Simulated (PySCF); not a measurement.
# C2H6Cl2SSi: core binding energies at several levels of theory, part 3 of 4

PySCF 2.14.0. Atoms count from 0. Earlier steps stand in the parts before.

## Step 7: Core-electron binding energies: HF, X2C

What the job is given:

```
{"job": {"kind": "xps", "xc": "HF"}, "charge": 0, "multiplicity": 1}
C      2.444930    -0.128056     0.055485
S      0.877217    -0.838732    -0.549753
Si    -0.484552     0.114463     0.794767
C     -2.193786     0.040891    -0.035593
Cl    -2.625620    -1.655436    -0.366048
Cl    -3.376993     0.840296     1.034780
H      2.670547    -0.457742     1.079219
H      3.231626    -0.502650    -0.612800
H      2.434881     0.970102     0.009514
H     -0.600444    -0.551772     2.122583
H     -0.096600     1.546028     0.972390
H     -2.221350     0.569787    -0.997229
```

Level: delta-SCF UKS HF, pcX-2 on the ionised atom, pcseg-1 elsewhere, spin-free X2C.

The program printed:

```text
ground state, core basis on atom 0 (C), 161 functions
  cycle   1  E = -1688.50927415  |g| = 6.35e-01
  cycle   2  E = -1688.60224852  |g| = 4.34e-01
  cycle   3  E = -1688.64965713  |g| = 5.83e-02
  cycle   4  E = -1688.65161518  |g| = 2.08e-02
  cycle   5  E = -1688.65179129  |g| = 5.38e-03
  cycle   6  E = -1688.65181347  |g| = 1.68e-03
  cycle   7  E = -1688.65181561  |g| = 5.44e-04
  cycle   8  E = -1688.65181583  |g| = 1.28e-04
  E(ground) = -1688.65181583 Eh
hole in C 1s of atom 0
  cycle   1  E = -1677.36941721  |g| = 1.49e+00
  cycle   2  E = -1677.69523393  |g| = 8.30e-01
  cycle   3  E = -1677.92803468  |g| = 1.18e-01
  cycle   4  E = -1677.93466301  |g| = 2.65e-02
  cycle   5  E = -1677.93544752  |g| = 1.72e-02
  cycle   6  E = -1677.93598744  |g| = 1.07e-02
  cycle   7  E = -1677.93629033  |g| = 4.94e-03
  cycle   8  E = -1677.93636606  |g| = 1.99e-03
  cycle   9  E = -1677.93637807  |g| = 8.84e-04
  cycle  10  E = -1677.93638052  |g| = 4.73e-04
  E(ion) = -1677.93638052 Eh   <S^2> = 0.8015   hole on atom = 1.000   binding energy = 291.582 eV
ground state, core basis on atom 1 (S), 172 functions
  cycle   1  E = -1688.78877954  |g| = 9.87e-02
  cycle   2  E = -1688.78898663  |g| = 9.24e-03
  cycle   3  E = -1688.78899882  |g| = 2.96e-03
  cycle   4  E = -1688.78900112  |g| = 9.32e-04
  cycle   5  E = -1688.78900156  |g| = 3.24e-04
  E(ground) = -1688.78900156 Eh
hole in S 1s of atom 1
  cycle   1  E = -1596.54531832  |g| = 5.05e+00
  cycle   2  E = -1597.58197119  |g| = 1.15e+00
  cycle   3  E = -1597.72672689  |g| = 1.34e-01
  cycle   4  E = -1597.73203571  |g| = 2.71e-02
  cycle   5  E = -1597.73236330  |g| = 5.71e-03
  cycle   6  E = -1597.73239533  |g| = 2.62e-03
  cycle   7  E = -1597.73240592  |g| = 1.28e-03
  cycle   8  E = -1597.73241018  |g| = 5.56e-04
  cycle   9  E = -1597.73241103  |g| = 2.68e-04
  E(ion) = -1597.73241103 Eh   <S^2> = 0.7540   hole on atom = 1.000   binding energy = 2477.776 eV
hole in S 2p of atom 1
  cycle   1  E = -1682.15204915  |g| = 1.49e+00
  cycle   2  E = -1682.51790106  |g| = 5.58e-01
  cycle   3  E = -1682.58102667  |g| = 3.42e-02
  cycle   4  E = -1682.58173717  |g| = 1.40e-02
  cycle   5  E = -1682.58186861  |g| = 4.85e-03
  cycle   6  E = -1682.58189784  |g| = 1.94e-03
  cycle   7  E = -1682.58190371  |g| = 7.12e-04
  cycle   8  E = -1682.58190472  |g| = 3.83e-04
  E(ion) = -1682.58190472 Eh   <S^2> = 0.7575   hole on atom = 1.001   binding energy = 168.904 eV
  2p3/2 = 168.526 eV   2p1/2 = 169.711 eV
ground state, core basis on atom 2 (Si), 172 functions
  cycle   1  E = -1688.72070192  |g| = 7.33e-02
  cycle   2  E = -1688.72092848  |g| = 8.05e-03
  cycle   3  E = -1688.72094463  |g| = 3.02e-03
  cycle   4  E = -1688.72094772  |g| = 1.03e-03
  cycle   5  E = -1688.72094833  |g| = 3.81e-04
  E(ground) = -1688.72094833 Eh
hole in Si 1s of atom 2
  cycle   1  E = -1619.73515761  |g| = 4.32e+00
  cycle   2  E = -1620.65358953  |g| = 1.05e+00
  cycle   3  E = -1620.78903220  |g| = 1.39e-01
  cycle   4  E = -1620.79761923  |g| = 4.31e-02
  cycle   5  E = -1620.79874053  |g| = 9.36e-03
  cycle   6  E = -1620.79883261  |g| = 4.74e-03
  cycle   7  E = -1620.79886797  |g| = 2.09e-03
  cycle   8  E = -1620.79888041  |g| = 1.03e-03
  cycle   9  E = -1620.79888373  |g| = 5.64e-04
  cycle  10  E = -1620.79888483  |g| = 2.19e-04
  E(ion) = -1620.79888483 Eh   <S^2> = 0.7556   hole on atom = 1.000   binding energy = 1848.253 eV
hole in Si 2p of atom 2
  cycle   1  E = -1684.44901722  |g| = 1.21e+00
  cycle   2  E = -1684.72221267  |g| = 4.55e-01
  cycle   3  E = -1684.77832277  |g| = 6.04e-02
  cycle   4  E = -1684.78043246  |g| = 2.31e-02
  cycle   5  E = -1684.78086211  |g| = 8.57e-03
  cycle   6  E = -1684.78096245  |g| = 4.70e-03
  cycle   7  E = -1684.78101156  |g| = 1.95e-03
  cycle   8  E = -1684.78102190  |g| = 8.64e-04
  cycle   9  E = -1684.78102391  |g| = 3.79e-04
  E(ion) = -1684.78102391 Eh   <S^2> = 0.7608   hole on atom = 1.002   binding energy = 107.211 eV
  2p3/2 = 107.025 eV   2p1/2 = 107.620 eV
ground state, core basis on atom 3 (C), 161 functions
  cycle   1  E = -1688.66047760  |g| = 3.70e-02
  cycle   2  E = -1688.66071392  |g| = 1.11e-02
  cycle   3  E = -1688.66074047  |g| = 5.55e-03
  cycle   4  E = -1688.66074898  |g| = 5.64e-04
  cycle   5  E = -1688.66074919  |g| = 1.62e-04
  E(ground) = -1688.66074919 Eh
hole in C 1s of atom 3
  cycle   1  E = -1677.29678507  |g| = 1.50e+00
  cycle   2  E = -1677.46437220  |g| = 1.07e+00
  cycle   3  E = -1677.87018272  |g| = 1.71e-01
  cycle   4  E = -1677.88456082  |g| = 3.49e-02
  cycle   5  E = -1677.88587238  |g| = 1.97e-02
  cycle   6  E = -1677.88685969  |g| = 1.38e-02
  cycle   7  E = -1677.88762495  |g| = 8.02e-03
  cycle   8  E = -1677.88794736  |g| = 3.33e-03
  cycle   9  E = -1677.88799285  |g| = 1.47e-03
  cycle  10  E = -1677.88799960  |g| = 6.40e-04
  cycle  11  E = -1677.88800071  |g| = 2.53e-04
  E(ion) = -1677.88800071 Eh   <S^2> = 0.8544   hole on atom = 1.000   binding energy = 293.141 eV
ground state, core basis on atom 4 (Cl), 172 functions
  cycle   1  E = -1688.83709257  |g| = 1.17e-01
  cycle   2  E = -1688.83734591  |g| = 1.45e-02
  cycle   3  E = -1688.83736997  |g| = 6.48e-03
  cycle   4  E = -1688.83737966  |g| = 1.55e-03
  cycle   5  E = -1688.83738057  |g| = 4.95e-04
  E(ground) = -1688.83738057 Eh
hole in Cl 1s of atom 4
  cycle   1  E = -1583.61253925  |g| = 5.42e+00
  cycle   2  E = -1584.70734868  |g| = 1.16e+00
  cycle   3  E = -1584.83508847  |g| = 1.19e-01
  cycle   4  E = -1584.83870783  |g| = 2.11e-02
  cycle   5  E = -1584.83893524  |g| = 5.65e-03
  cycle   6  E = -1584.83897261  |g| = 2.51e-03
  cycle   7  E = -1584.83898059  |g| = 1.03e-03
  cycle   8  E = -1584.83898231  |g| = 4.80e-04
  E(ion) = -1584.83898231 Eh   <S^2> = 0.7530   hole on atom = 1.000   binding energy = 2829.941 eV
hole in Cl 2p of atom 4
  cycle   1  E = -1680.79465285  |g| = 1.63e+00
  cycle   2  E = -1681.19662401  |g| = 5.71e-01
  cycle   3  E = -1681.25248944  |g| = 3.59e-02
  cycle   4  E = -1681.25351413  |g| = 1.52e-02
  cycle   5  E = -1681.25376500  |g| = 7.57e-03
  cycle   6  E = -1681.25387302  |g| = 3.45e-03
  cycle   7  E = -1681.25389826  |g| = 1.72e-03
  cycle   8  E = -1681.25390586  |g| = 7.26e-04
  cycle   9  E = -1681.25390723  |g| = 2.79e-04
  E(ion) = -1681.25390723 Eh   <S^2> = 0.7656   hole on atom = 1.001   binding energy = 206.357 eV
  2p3/2 = 205.792 eV   2p1/2 = 207.398 eV
```

Wall time 61 s (1 thread of Arm Neoverse V1, shared host); peak memory 0.7 GiB.

The holes in one table. −ε is the ground-state orbital energy:

```tsv
hole	stands for	environment	ΔSCF (eV; 2p as the shell's mean)	−ε (eV)	⟨S²⟩
C1s on C0	C0	methyl carbon bonded to S	291.58	307.0	0.801
S1s on S1	S1	sulfur bonded to C, Si	2477.78	2510.1	0.754
S2p on S1	S1	sulfur bonded to C, Si	168.92	180.6	0.757
Si1s on Si2	Si2	silicon bonded to C, S, 2 H	1848.25	1877.2	0.756
Si2p on Si2	Si2	silicon bonded to C, S, 2 H	107.22	116.3	0.761
C1s on C3	C3	sp3 CH bonded to 2 Cl and Si	293.14 (doubtful)	309.2	0.854
Cl1s on Cl4	Cl4, Cl5	chlorine bonded to C	2829.94	2863.3	0.753
Cl2p on Cl4	Cl4, Cl5	chlorine bonded to C	206.33	218.8	0.766
```

Each hole run stands for the others of its class of like atoms.

Doubtful: the ion did not converge, its hole moved, or its ⟨S²⟩ is well above 0.75.

With the spin-orbit splitting: S1 2p3/2 168.53, 2p1/2 169.71 eV; Si2 2p3/2 107.03, 2p1/2 107.62 eV; Cl4 2p3/2 205.79, 2p1/2 207.40 eV. The table gives each 2p level as the mean over the whole 2p shell (two parts 2p3/2, one part 2p1/2), which differs a little from the single hole in the log.

## Step 8: X-ray photoelectron lines: SCAN, X2C

Same as in step 7 but for these lines:

```diff
@@ -1,2 +1,2 @@
-{"job": {"kind": "xps", "xc": "HF"}, "charge": 0, "multiplicity": 1}
+{"job": {"kind": "xps", "basis": "pcX-1"}, "charge": 0, "multiplicity": 1}
 C      2.444930    -0.128056     0.055485
```

Level: delta-SCF UKS SCAN, pcX-1 on the ionised atom, pcseg-1 elsewhere, spin-free X2C.

The program printed:

```text
ground state, core basis on atom 0 (C), 140 functions
  cycle   1  E = -1691.94306364  |g| = 3.47e-01
  cycle   2  E = -1691.90571088  |g| = 5.01e-01
  cycle   3  E = -1691.97643962  |g| = 9.88e-02
  cycle   4  E = -1691.97903133  |g| = 3.07e-02
  cycle   5  E = -1691.97925318  |g| = 1.16e-02
  cycle   6  E = -1691.97929833  |g| = 1.81e-03
  cycle   7  E = -1691.97929718  |g| = 4.10e-04
  E(ground) = -1692.03549617 Eh
hole in C 1s of atom 0
  cycle   1  E = -1680.68977792  |g| = 1.50e+00
  cycle   2  E = -1678.50575770  |g| = 2.21e+00
  cycle   3  E = -1680.28711038  |g| = 1.14e+00
  cycle   4  E = -1681.19759753  |g| = 3.46e-01
  cycle   5  E = -1681.22684284  |g| = 2.46e-01
  cycle   6  E = -1681.25531044  |g| = 8.64e-02
  cycle   7  E = -1681.25927205  |g| = 1.39e-02
  cycle   8  E = -1681.25939466  |g| = 5.61e-03
  cycle   9  E = -1681.25941986  |g| = 2.31e-03
  cycle  10  E = -1681.25942536  |g| = 1.34e-03
  cycle  11  E = -1681.25942684  |g| = 3.40e-04
  E(ion) = -1681.31649344 Eh   <S^2> = 0.7740   hole on atom = 1.000   binding energy = 291.679 eV
ground state, core basis on atom 1 (S), 152 functions
  cycle   1  E = -1692.12485043  |g| = 2.63e-01
  cycle   2  E = -1692.12429746  |g| = 6.56e-02
  cycle   3  E = -1692.12330122  |g| = 8.94e-02
  cycle   4  E = -1692.12550531  |g| = 5.05e-03
  cycle   5  E = -1692.12550726  |g| = 3.34e-03
  cycle   6  E = -1692.12550871  |g| = 6.15e-04
  cycle   7  E = -1692.12550954  |g| = 1.64e-04
  E(ground) = -1692.16614259 Eh
hole in S 1s of atom 1
  cycle   1  E = -1599.88525240  |g| = 5.08e+00
  cycle   2  E = -1597.96188978  |g| = 2.63e+00
  cycle   3  E = -1587.01658042  |g| = 3.36e+00
  cycle   4  E = -1600.85210323  |g| = 6.43e-01
  cycle   5  E = -1600.78689703  |g| = 7.76e-01
  cycle   6  E = -1601.10338690  |g| = 6.48e-02
  cycle   7  E = -1601.10466314  |g| = 5.44e-02
  cycle   8  E = -1601.10641690  |g| = 8.41e-03
  cycle   9  E = -1601.10645470  |g| = 2.38e-03
  cycle  10  E = -1601.10645607  |g| = 6.55e-04
  cycle  11  E = -1601.10645586  |g| = 3.23e-04
  E(ion) = -1601.13927846 Eh   <S^2> = 0.7515   hole on atom = 1.000   binding energy = 2476.967 eV
hole in S 2p of atom 1
  cycle   1  E = -1685.44283513  |g| = 1.52e+00
  cycle   2  E = -1683.38316108  |g| = 1.86e+00
  cycle   3  E = -1683.82448491  |g| = 1.54e+00
  cycle   4  E = -1685.80567011  |g| = 3.60e-01
  cycle   5  E = -1685.83174973  |g| = 3.30e-01
  cycle   6  E = -1685.88758717  |g| = 4.80e-02
  cycle   7  E = -1685.88915672  |g| = 1.33e-02
  cycle   8  E = -1685.88925778  |g| = 5.70e-03
  cycle   9  E = -1685.88927570  |g| = 2.04e-03
  cycle  10  E = -1685.88928063  |g| = 6.87e-04
  cycle  11  E = -1685.88928025  |g| = 3.30e-04
  E(ion) = -1685.93686625 Eh   <S^2> = 0.7530   hole on atom = 1.001   binding energy = 169.507 eV
  2p3/2 = 169.287 eV   2p1/2 = 170.534 eV
ground state, core basis on atom 2 (Si), 152 functions
  cycle   1  E = -1692.07640675  |g| = 1.82e-01
  cycle   2  E = -1692.07620375  |g| = 4.62e-02
  cycle   3  E = -1692.07590675  |g| = 5.03e-02
  cycle   4  E = -1692.07674407  |g| = 7.61e-03
  cycle   5  E = -1692.07675201  |g| = 1.65e-03
  cycle   6  E = -1692.07675548  |g| = 2.45e-04
  E(ground) = -1692.09107223 Eh
hole in Si 1s of atom 2
  cycle   1  E = -1623.11287583  |g| = 4.35e+00
  cycle   2  E = -1622.74723324  |g| = 2.32e+00
  cycle   3  E = -1623.32671054  |g| = 1.10e+00
  cycle   4  E = -1624.06848959  |g| = 4.27e-01
  cycle   5  E = -1624.15668297  |g| = 2.11e-01
  cycle   6  E = -1624.17933687  |g| = 6.32e-02
  cycle   7  E = -1624.18128967  |g| = 2.17e-02
  cycle   8  E = -1624.18160463  |g| = 6.13e-03
  cycle   9  E = -1624.18162799  |g| = 1.72e-03
  cycle  10  E = -1624.18162956  |g| = 8.63e-04
  cycle  11  E = -1624.18163044  |g| = 2.41e-04
  E(ion) = -1624.20451022 Eh   <S^2> = 0.7526   hole on atom = 1.000   binding energy = 1847.287 eV
hole in Si 2p of atom 2
  cycle   1  E = -1687.77169003  |g| = 1.24e+00
  cycle   2  E = -1687.30495766  |g| = 1.33e+00
  cycle   3  E = -1687.96643742  |g| = 4.46e-01
  cycle   4  E = -1688.09135388  |g| = 1.49e-01
  cycle   5  E = -1688.10112502  |g| = 7.87e-02
  cycle   6  E = -1688.10458099  |g| = 1.72e-02
  cycle   7  E = -1688.10473578  |g| = 6.17e-03
  cycle   8  E = -1688.10476025  |g| = 1.90e-03
  cycle   9  E = -1688.10476150  |g| = 6.38e-04
  cycle  10  E = -1688.10476398  |g| = 2.57e-04
  E(ion) = -1688.13094079 Eh   <S^2> = 0.7521   hole on atom = 1.002   binding energy = 107.761 eV
  2p3/2 = 107.586 eV   2p1/2 = 108.208 eV
ground state, core basis on atom 3 (C), 140 functions
  cycle   1  E = -1691.97829421  |g| = 4.91e-02
  cycle   2  E = -1691.97785526  |g| = 6.16e-02
  cycle   3  E = -1691.97886919  |g| = 1.32e-02
  cycle   4  E = -1691.97890768  |g| = 4.92e-03
  cycle   5  E = -1691.97891365  |g| = 1.39e-03
  cycle   6  E = -1691.97891506  |g| = 3.19e-04
  E(ground) = -1692.03473994 Eh
hole in C 1s of atom 3
  cycle   1  E = -1680.61645179  |g| = 1.51e+00
  cycle   2  E = -1674.65020915  |g| = 2.99e+00
  cycle   3  E = -1677.62702787  |g| = 1.89e+00
  cycle   4  E = -1681.07400989  |g| = 4.83e-01
  cycle   5  E = -1681.12676209  |g| = 3.57e-01
  cycle   6  E = -1681.20365919  |g| = 7.96e-02
  cycle   7  E = -1681.20718446  |g| = 2.63e-02
  cycle   8  E = -1681.20758021  |g| = 8.80e-03
  cycle   9  E = -1681.20762999  |g| = 3.54e-03
  cycle  10  E = -1681.20764014  |g| = 1.80e-03
  cycle  11  E = -1681.20764184  |g| = 6.04e-04
  cycle  12  E = -1681.20764376  |g| = 2.36e-04
  E(ion) = -1681.25664982 Eh   <S^2> = 0.7842   hole on atom = 1.000   binding energy = 293.287 eV
ground state, core basis on atom 4 (Cl), 152 functions
  cycle   1  E = -1692.15812263  |g| = 3.16e-01
  cycle   2  E = -1692.15791570  |g| = 5.39e-02
  cycle   3  E = -1692.15683678  |g| = 7.87e-02
  cycle   4  E = -1692.15844666  |g| = 1.16e-02
  cycle   5  E = -1692.15847266  |g| = 2.98e-03
  cycle   6  E = -1692.15847409  |g| = 4.02e-04
  E(ground) = -1692.20192446 Eh
hole in Cl 1s of atom 4
  cycle   1  E = -1586.94352704  |g| = 5.47e+00
  cycle   2  E = -1586.30311190  |g| = 2.37e+00
  cycle   3  E = -1578.75007819  |g| = 2.95e+00
  cycle   4  E = -1588.06837435  |g| = 4.75e-01
  cycle   5  E = -1588.06984137  |g| = 4.82e-01
  cycle   6  E = -1588.18908566  |g| = 6.79e-02
  cycle   7  E = -1588.19090115  |g| = 3.96e-02
  cycle   8  E = -1588.19187650  |g| = 1.63e-02
  cycle   9  E = -1588.19203199  |g| = 4.07e-03
  cycle  10  E = -1588.19204084  |g| = 1.14e-03
  cycle  11  E = -1588.19204162  |g| = 4.55e-04
  E(ion) = -1588.24198194 Eh   <S^2> = 0.7527   hole on atom = 1.000   binding energy = 2828.894 eV
hole in Cl 2p of atom 4
  cycle   1  E = -1684.07662791  |g| = 1.69e+00
  cycle   2  E = -1682.92281311  |g| = 1.60e+00
  cycle   3  E = -1683.77619935  |g| = 1.07e+00
  cycle   4  E = -1684.49975875  |g| = 2.43e-01
  cycle   5  E = -1684.53002824  |g| = 1.55e-01
  cycle   6  E = -1684.54130542  |g| = 5.14e-02
  cycle   7  E = -1684.54282939  |g| = 2.13e-02
  cycle   8  E = -1684.54312341  |g| = 4.34e-03
  cycle   9  E = -1684.54313723  |g| = 7.82e-04
  cycle  10  E = -1684.54313581  |g| = 3.80e-04
  E(ion) = -1684.59402144 Eh   <S^2> = 0.7518   hole on atom = 1.001   binding energy = 207.022 eV
  2p3/2 = 206.405 eV   2p1/2 = 208.048 eV
```

It took 47 s on 1 thread of Arm Neoverse V1, shared host; peak memory 0.52 GiB.

Binding energies by hole, beside the orbital energy of the ground state; the difference holds orbital relaxation and, for a density functional, its self-interaction error:

```tsv
hole	stands for	environment	ΔSCF (eV; 2p as the shell's mean)	−ε (eV)	⟨S²⟩
C1s on C0	C0	methyl carbon bonded to S	291.68	274.8	0.774
S1s on S1	S1	sulfur bonded to C, Si	2476.97	2415.0	0.751
S2p on S1	S1	sulfur bonded to C, Si	169.70	158.2	0.753
Si1s on Si2	Si2	silicon bonded to C, S, 2 H	1847.29	1794.4	0.753
Si2p on Si2	Si2	silicon bonded to C, S, 2 H	107.79	97.3	0.752
C1s on C3	C3	sp3 CH bonded to 2 Cl and Si	293.29	276.8	0.784
Cl1s on Cl4	Cl4, Cl5	chlorine bonded to C	2828.89	2764.1	0.753
Cl2p on Cl4	Cl4, Cl5	chlorine bonded to C	206.95	193.8	0.752
```

Each hole run stands for the others of its class of like atoms.

With the spin-orbit splitting: S1 2p3/2 169.29, 2p1/2 170.53 eV; Si2 2p3/2 107.59, 2p1/2 108.21 eV; Cl4 2p3/2 206.40, 2p1/2 208.05 eV. The table gives each 2p level as the mean over the whole 2p shell (two parts 2p3/2, one part 2p1/2), which differs a little from the single hole in the log.

[end of part 3 of 4]
